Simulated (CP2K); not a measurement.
# HF/STO-3G run of CH3I (methyl iodide)

Aim: the vertical electron affinity of CH3I (methyl iodide) at HF/STO-3G, from 2 runs. 

The results are computed with CP2K 2026.2.

2 further runs of the same task are left out: 2 that didn't finish.

## Step 1: The system as given

CH3I has 5 atoms, charge 0, and is taken as a singlet. As SMILES, `CI`. The shape is that of a PBE0-D4/def2-TZVP optimisation.

Bond lengths: C1–I2 2.129 Å, C1–H3 1.086 Å, C1–H4 1.086 Å, C1–H5 1.086 Å. Angles: I2–C1–H3 107.7°, I2–C1–H4 107.7°, I2–C1–H5 107.7°, H3–C1–H4 111.2°, H3–C1–H5 111.2°, H4–C1–H5 111.2°.

## Step 2: A single-point energy at HF/STO-3G

molecule.xyz reads:

```xyz
5

C     -0.044100    -0.162730     0.153180
I      0.368060     1.358130    -1.278460
H      0.760650    -0.889590     0.103440
H     -0.088230     0.307420     1.130650
H     -0.996380    -0.613220    -0.108810
```

gas.inp reads:

```
&GLOBAL
  PROJECT_NAME gas
  RUN_TYPE ENERGY
  PRINT_LEVEL MEDIUM
&END GLOBAL

&FORCE_EVAL
  METHOD QS
  &DFT
    BASIS_SET_FILE_NAME ./sto_3g.basis
    POTENTIAL_FILE_NAME POTENTIAL
    CHARGE 0
    MULTIPLICITY 1
    # Quickstep
    &QS
      METHOD GAPW
      EPS_DEFAULT 1.0E-10
    &END QS
    # plane-wave cutoff in Ry
    &MGRID
      CUTOFF 280
      REL_CUTOFF 50
      NGRIDS 4
    &END MGRID
    &POISSON
      PERIODIC NONE
      POISSON_SOLVER WAVELET
    &END POISSON
    &SCF
      SCF_GUESS ATOMIC
      EPS_SCF 1.0E-07
      MAX_SCF 150
      ADDED_MOS 5
      &DIAGONALIZATION
        ALGORITHM STANDARD
      &END DIAGONALIZATION
      &MIXING
        METHOD DIRECT_P_MIXING
        ALPHA 0.4
      &END MIXING
    &END SCF
    # exchange and correlation
    &XC
      &XC_FUNCTIONAL NONE
      &END XC_FUNCTIONAL
      &HF
        FRACTION 1
        &SCREENING
          EPS_SCHWARZ 1.0E-10
          SCREEN_ON_INITIAL_P F
        &END SCREENING
        &INTERACTION_POTENTIAL
          POTENTIAL_TYPE COULOMB
        &END INTERACTION_POTENTIAL
        &MEMORY
          MAX_MEMORY 1050
        &END MEMORY
      &END HF
    &END XC
    &PRINT
      &MOMENTS
        PERIODIC F
        REFERENCE COM
        MAX_MOMENT 1
      &END MOMENTS
      &MO ON
        ENERGIES T
        OCCUPATION_NUMBERS T
        NDIGITS 6
        &EACH
          QS_SCF 0
        &END EACH
        ADD_LAST NUMERIC
      &END MO
      &LOWDIN ON
      &END LOWDIN
      &HIRSHFELD OFF
      &END HIRSHFELD
      &MO_MOLDEN ON
        NDIGITS 8
      &END MO_MOLDEN
    &END PRINT
  &END DFT
  &SUBSYS
    # box in angstrom
    &CELL
      ABC [angstrom] 12.4 12.4 12.4
      PERIODIC NONE
    &END CELL
    &TOPOLOGY
      COORD_FILE_NAME molecule.xyz
      COORD_FILE_FORMAT XYZ
      &CENTER_COORDINATES
      &END CENTER_COORDINATES
    &END TOPOLOGY
    &KIND C
      BASIS_SET STO-3G
      POTENTIAL ALL
      LEBEDEV_GRID 194
      RADIAL_GRID 100
    &END KIND
    &KIND I
      BASIS_SET STO-3G
      POTENTIAL ALL
      LEBEDEV_GRID 194
      RADIAL_GRID 100
    &END KIND
    &KIND H
      BASIS_SET STO-3G
      POTENTIAL ALL
      LEBEDEV_GRID 194
      RADIAL_GRID 100
    &END KIND
  &END SUBSYS
&END FORCE_EVAL
```

On the command line:

```bash
$ OMP_NUM_THREADS=1 cp2k.psmp gas.inp > gas.out
```

The program printed:

```text
CP2K| version string:                                       CP2K version 2026.2
 CP2K| Input file name                                                   gas.inp

 GLOBAL| Basis set file name                                      ./sto_3g.basis
 GLOBAL| Potential file name                                           POTENTIAL
 GLOBAL| Coordinate file name                                       molecule.xyz
 GLOBAL| Method name                                                        CP2K
 GLOBAL| Project name                                                        gas
 GLOBAL| Run type                                                         ENERGY
 GLOBAL| FFT library                                                       FFTW3
 GLOBAL| Diagonalization library                                       ScaLAPACK
 GLOBAL| Global print level                                               MEDIUM
 GLOBAL| Total number of message passing processes                             1
 GLOBAL| Number of threads for this process                                    1
 GLOBAL| CPU model name                                                  UNKNOWN

 CELL| Volume [angstrom^3]:                                          1906.624000
 CELL| Vector a [angstrom]:      12.400     0.000     0.000   |a| =    12.400000
 CELL| Vector b [angstrom]:       0.000    12.400     0.000   |b| =    12.400000
 CELL| Vector c [angstrom]:       0.000     0.000    12.400   |c| =    12.400000
 CELL| Angle (b,c), alpha [degree]:                                    90.000000
 CELL| Angle (a,c), beta  [degree]:                                    90.000000
 CELL| Angle (a,b), gamma [degree]:                                    90.000000
 CELL| Numerically orthorhombic:                                             YES
 CELL| Periodicity                                                          NONE

 GENERATE|  Preliminary Number of Bonds generated:                             0
 GENERATE|  Achieved consistency in connectivity generation.

 *** WARNING in qs_environment.F:2210 :: More added MOs requested than     ***
 *** available. The full set of unoccupied MOs will be used. Use           ***
 *** 'ADDED_MOS -1' to always use all available MOs and to get rid of this ***
 *** warning.                                                              ***

 DFT| Spin restricted Kohn-Sham (RKS) calculation                            RKS
 DFT| Multiplicity                                                             1
 DFT| Number of spin states                                                    1
 DFT| Charge                                                                   0
 DFT| Self-interaction correction (SIC)                                       NO
 DFT| Cutoffs: density                                              1.000000E-10
 DFT|          gradient                                             1.000000E-10
 DFT|          tau                                                  1.000000E-10
 DFT|          cutoff_smoothing_range                               0.000000E+00
 DFT| XC density smoothing                                                  NONE
 DFT| XC derivatives                                                          PW

 FUNCTIONAL| NO EXCHANGE-CORRELATION FUNCTIONAL USED.

 QS| Method:                                                                GAPW
 QS| Density plane wave grid type                        NON-SPHERICAL FULLSPACE
 QS| Number of grid levels:                                                    4
 QS| Density cutoff [a.u.]:                                                140.0
 QS| Multi grid cutoff [a.u.]: 1) grid level                               140.0
 QS|                           2) grid level                                46.7
 QS|                           3) grid level                                15.6
 QS|                           4) grid level                                 5.2
 QS| Grid level progression factor:                                          3.0
 QS| Relative density cutoff [a.u.]:                                        25.0
 QS| Interaction thresholds: eps_pgf_orb:                                1.0E-05
 QS|                         eps_filter_matrix:                          0.0E+00
 QS|                         eps_core_charge:                            1.0E-12
 QS|                         eps_rho_gspace:                             1.0E-10
 QS|                         eps_rho_rspace:                             1.0E-10
 QS|                         eps_gvg_rspace:                             1.0E-05
 QS|                         eps_ppl:                                    1.0E-02
 QS|                         eps_ppnl:                                   1.0E-07
 QS| GAPW|      One center basis from orbital basis primitives
 QS| GAPW|                   eps_fit:                                    1.0E-04
 QS| GAPW|                   eps_iso:                                    1.0E-12
 QS| GAPW|                   eps_svd:                                    1.0E-08
 QS| GAPW|                   eps_cpc:                                    1.0E-10
 QS| GAPW|   atom-r-grid: quadrature:                                     GC_LOG
 QS| GAPW|      atom-s-grid:  max l :                                          4
 QS| GAPW|      max_l_rho0 :                                                   2
 QS| GAPW|      At least one kind is NOT PAW, i.e. it has only soft AO
 QS| GAPW|      The NOT PAW atoms are treated fully GPW

 ATOMIC KIND INFORMATION

  1. Atomic kind: C                                     Number of atoms:       1

     Orbital Basis Set                                                    STO-3G

[... 169 lines left out ...]
  Step     Update method      Time    Convergence         Total energy    Change
  ------------------------------------------------------------------------------

     1 P_Mix/Diag. 0.40E+00    2.7     1.16513776     -6889.3981556745 -6.89E+03
     2 P_Mix/Diag. 0.40E+00    0.8     0.68997314     -6889.4884392234 -9.03E-02
     3 P_Mix/Diag. 0.40E+00    0.8     0.42269620     -6889.5940361504 -1.06E-01
     4 P_Mix/Diag. 0.40E+00    0.8     0.26720398     -6889.6784437973 -8.44E-02
     5 P_Mix/Diag. 0.40E+00    0.8     0.17330193     -6889.7374483942 -5.90E-02
     6 P_Mix/Diag. 0.40E+00    0.8     0.11465962     -6889.7761581450 -3.87E-02
     7 P_Mix/Diag. 0.40E+00    0.8     0.07701139     -6889.8007057116 -2.45E-02
     8 DIIS/Diag.  0.42E-02    0.8     0.06796597     -6889.8159728369 -1.53E-02
     9 DIIS/Diag.  0.13E-03    0.8     0.00026310     -6889.8398799814 -2.39E-02
    10 DIIS/Diag.  0.11E-03    0.8     0.00022081     -6889.8398799827 -1.33E-09
    11 DIIS/Diag.  0.84E-04    0.8     0.00009172     -6889.8398799906 -7.91E-09
    12 DIIS/Diag.  0.19E-05    0.8     0.00000242     -6889.8398800017 -1.11E-08
    13 DIIS/Diag.  0.50E-06    0.8     0.00000100     -6889.8398800017 -1.36E-11
    14 DIIS/Diag.  0.71E-08    0.8     0.00000001     -6889.8398800017 -1.82E-12

  *** SCF run converged in    14 steps ***

  Electronic density on regular grids:        -35.4726021215       26.5273978785
  Core density on regular grids:                2.9999999999      -59.0000000001
  Hard and soft densities (Lebedev):          -61.1934658571      -34.6660676870
  Total Rho_soft + Rho1_hard - Rho1_soft      -62.0000002916
  Total charge density (r-space):             -59.0000002917
  Total Rho_soft + Rho0_soft (g-space):        -0.0000004036

  Overlap energy of the core charge distribution:               0.00000295632441
  Self energy of the core charge distribution:              -1618.15270868130710
  Core Hamiltonian energy:                                  -5957.76070064051146
  Hartree energy:                                             407.07050360125811
  Exchange-correlation energy:                                  0.00000000000000
  Hartree-Fock Exchange energy:                              -180.62800692317049

  GAPW| Exc from hard and soft atomic rho1:                     0.00000000000000
  GAPW| local Eh = 1 center integrals:                        459.63102968566398

  Total energy:                                             -6889.83988000174395

 MO| EIGENVALUES AND OCCUPATION NUMBERS
 MO|
 MO|  Index      Eigenvalue [a.u.]        Eigenvalue [eV]             Occupation
 MO|      1           -1164.416203          -31685.376268               2.000000
 MO|      2            -177.156339           -4820.669141               2.000000
 MO|      3            -168.438759           -4583.451734               2.000000
[... 31 lines of this table left out ...]
 MO|     35               0.696382              18.949507               0.000000
 MO| Sum:                                                              62.000000
 MO| E(Fermi):           -0.271932 a.u.         -7.399647 eV
 MO| Band gap:            0.578946 a.u.         15.753933 eV

 !-----------------------------------------------------------------------------!
                     Mulliken Population Analysis

 #  Atom  Element  Kind  Atomic population                           Net charge
       1     C        1          6.261327                             -0.261327
       2     I        2         53.001319                             -0.001319
       3     H        3          0.912451                              0.087549
       4     H        3          0.912452                              0.087548
       5     H        3          0.912451                              0.087549
 # Total charge                             62.000000                 -0.000000

 !-----------------------------------------------------------------------------!

 LOWDIN POPULATION ANALYSIS

 #  Atom  Element  Kind  Atomic population                           Net charge
       1     C        1          6.153727                             -0.153727
       2     I        2         52.995503                              0.004497
       3     H        3          0.950257                              0.049743
       4     H        3          0.950257                              0.049743
       5     H        3          0.950257                              0.049743
 # Total charge                             62.000000                 -0.000000

 ELECTRIC/MAGNETIC MOMENTS
  Reference Point [Bohr]             12.54949550     13.52617751      9.73552005
  Charges
    Electronic=    -62.00000000    Core=    62.00000000    Total=     0.00000000
  Dipoles are based on the traditional operator.
  Dipole moment [Debye]
    X= -0.3508247E+00 Y= -0.1294513E+01 Z=  0.1218589E+01  Total=      1.8121264

 ENERGY| Total FORCE_EVAL ( QS ) energy [hartree]          -6889.839880001743950

 MEMORY| Estimated peak process memory [MiB]                                 718

 -------------------------------------------------------------------------------
 ----                             MULTIGRID INFO                            ----
 -------------------------------------------------------------------------------
 count for grid        1:           7591          cutoff [a.u.]          140.00
 count for grid        2:            689          cutoff [a.u.]           46.67
 count for grid        3:            184          cutoff [a.u.]           15.56
 count for grid        4:             12          cutoff [a.u.]            5.19
 total gridlevel count  :           8476

 -------------------------------------------------------------------------------
 -                                                                             -
 -                                T I M I N G                                  -
 -                                                                             -
 -------------------------------------------------------------------------------
 SUBROUTINE                       CALLS  ASD         SELF TIME        TOTAL TIME
                                MAXIMUM       AVERAGE  MAXIMUM  AVERAGE  MAXIMUM
 CP2K                                 1  1.0    0.023    0.023   14.688   14.688
 qs_energies                          1  2.0    0.000    0.000   14.151   14.151
 scf_env_do_scf                       1  3.0    0.000    0.000   13.831   13.831
 scf_env_do_scf_inner_loop           14  4.0    0.001    0.001   13.831   13.831
 qs_ks_update_qs_env                 14  5.0    0.000    0.000   11.664   11.664
 rebuild_ks_matrix                   14  6.0    0.000    0.000   11.663   11.663
 qs_ks_build_kohn_sham_matrix        14  7.0    0.002    0.002   11.663   11.663
 fft_wrap_pw1pw2                    188  9.2    0.003    0.003    6.925    6.925
 pw_poisson_solve                    14  8.0    0.665    0.665    6.536    6.536
 fft_wrap_pw1pw2_140                101 10.0    0.188    0.188    6.526    6.526
 fft3d_s                            189 11.1    3.878    3.878    3.884    3.884
 ps_wavelet_solve                    14  9.0    2.694    2.694    2.791    2.791
 qs_rho_update_rho_low               15  5.0    0.000    0.000    2.340    2.340
 calculate_rho_elec                  15  6.0    0.091    0.091    2.335    2.335
 pw_gather_s                        103 10.8    2.301    2.301    2.301    2.301
 -------------------------------------------------------------------------------

 -------------------------------------------------------------------------------
```

It took 15 s on 1 thread of Arm Neoverse V1, shared host; peak memory 0.75 GiB.

(Continued in part 2 of 2.)
